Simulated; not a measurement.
# CdTeSe3: what a guessed cell relaxes into

The task: take a trial cell of CdTeSe3 to zero force and stress.

Computed with an electronic-structure code (DFT PBE, scalar-relativistic, plane waves, PAW, unless a step's input says otherwise).

2 further runs of the same task are left out: 1 that didn't finish, 1 set aside as unsound or not needed.

### Step 1. Starting point

It takes space group Fm-3m (No. 225, cubic). Conventional cell: a = 11.141 Å, b = 11.141 Å, c = 11.141 Å, α = 90.00°, β = 90.00°, γ = 90.00°. Around Cd (site symmetry m-3m) lie 6 Se at 2.57 Å. Cd (site symmetry m-3m) is surrounded by 6 Se at 3.00 Å. Te (site symmetry -43m) is surrounded by 12 Se at 3.94 Å. Around Se (site symmetry 4mm) lie 2 Cd at 2.57 to 3.00 Å.

As a file:

```
Cd Te Se
1.0
     0.00000    5.57064    5.57064
     5.57064    0.00000    5.57064
     5.57064    5.57064    0.00000
Cd Te Se
2 2 6
Cartesian
  5.5706 5.5706 5.5706
  0.0000 0.0000 0.0000
  2.7853 2.7853 2.7853
  8.3560 8.3560 8.3560
  8.1400 5.5706 5.5706
  3.0012 5.5706 5.5706
  5.5706 8.1400 5.5706
  5.5706 3.0012 5.5706
  5.5706 5.5706 8.1400
  5.5706 5.5706 3.0012
```

A structure generator made this guess: random cell by space group and Wyckoff sites (Fm-3m, No. 225). The dimensions are guesses.

### Step 2. The guess as it stands, on a coarse mesh

input.yaml

```yaml
crystal:
  lattice:
    - [0.0, 5.57064059, 5.57064059]
    - [5.57064059, 0.0, 5.57064059]
    - [5.57064059, 5.57064059, 0.0]
  atoms:
    - { symbol: Cd, position: [0.5, 0.5, 0.5] }
    - { symbol: Cd, position: [0.0, 0.0, 0.0] }
    - { symbol: Te, position: [0.25, 0.25, 0.25] }
    - { symbol: Te, position: [0.75, 0.75, 0.75] }
    - { symbol: Se, position: [0.26938103, 0.73061897, 0.73061897] }
    - { symbol: Se, position: [0.73061897, 0.26938103, 0.26938103] }
    - { symbol: Se, position: [0.73061897, 0.26938103, 0.73061897] }
    - { symbol: Se, position: [0.26938103, 0.73061897, 0.26938103] }
    - { symbol: Se, position: [0.73061897, 0.73061897, 0.26938103] }
    - { symbol: Se, position: [0.26938103, 0.26938103, 0.73061897] }
basis:
  ecutwfc: 420
kpoints:
  mp_grid: { grid: [4, 4, 4] }
hamiltonian:
  xc: pbe
scf:
  occupations: { method: gaussian, width: 0.1 }
  lower_state_search: "off"
output:
  forces: true
  stress: true
  eigenvalues: true
```

Launch:

```
$ dft run input.yaml --threads 1 --pin off --max-ram 2560MiB --backend cpu --events-out ev --progress --plain --runs-dir out
```

Standard output, cut to the lines that bear on the results:

```text
[...]
SCF converged after 8 iterations
Free energy (F): -63275.417482 eV
[...]
E sigma→0 (E₀):  -63275.372290 eV
Entropy (-TS):   -0.090384 eV (-9.038 meV/atom)
Fermi energy:    4.945984 eV
[...]
--- Forces (eV/Å), atoms counted from 1 ---
  atom   1  Cd     0.00000000     0.00000000     0.00000000
  atom   2  Cd     0.00000000    -0.00000000     0.00000000
  atom   3  Te     0.00000000     0.00000000    -0.00000000
  atom   4  Te    -0.00000000    -0.00000000     0.00000000
  atom   5  Se     1.35531723     0.00000000     0.00000000
  atom   6  Se    -1.35531723     0.00000000    -0.00000000
  atom   7  Se     0.00000000     1.35531723     0.00000000
  atom   8  Se    -0.00000000    -1.35531723     0.00000000
[...]
--- Stress (GPa, compression-positive) ---
       -3.831349       0.000000      -0.000000
        0.000000      -3.831349      -0.000000
        0.000000      -0.000000      -3.831349
  P = ⅓ Tr σ = -3.8313 GPa (-38.313 kbar)
--- Band table (eV; the first three rows and the last of 8) ---
[...]
```

Wall time 18 s (1 thread of Arm Neoverse V1, shared host); peak memory 0.7 GiB.

The probe gives pressure -3.8 GPa, largest force 1.36 eV/Å, gap on this mesh none (metal). A guess like this is first relaxed loosely on the coarse mesh.

(Continued in part 2 of 3.)
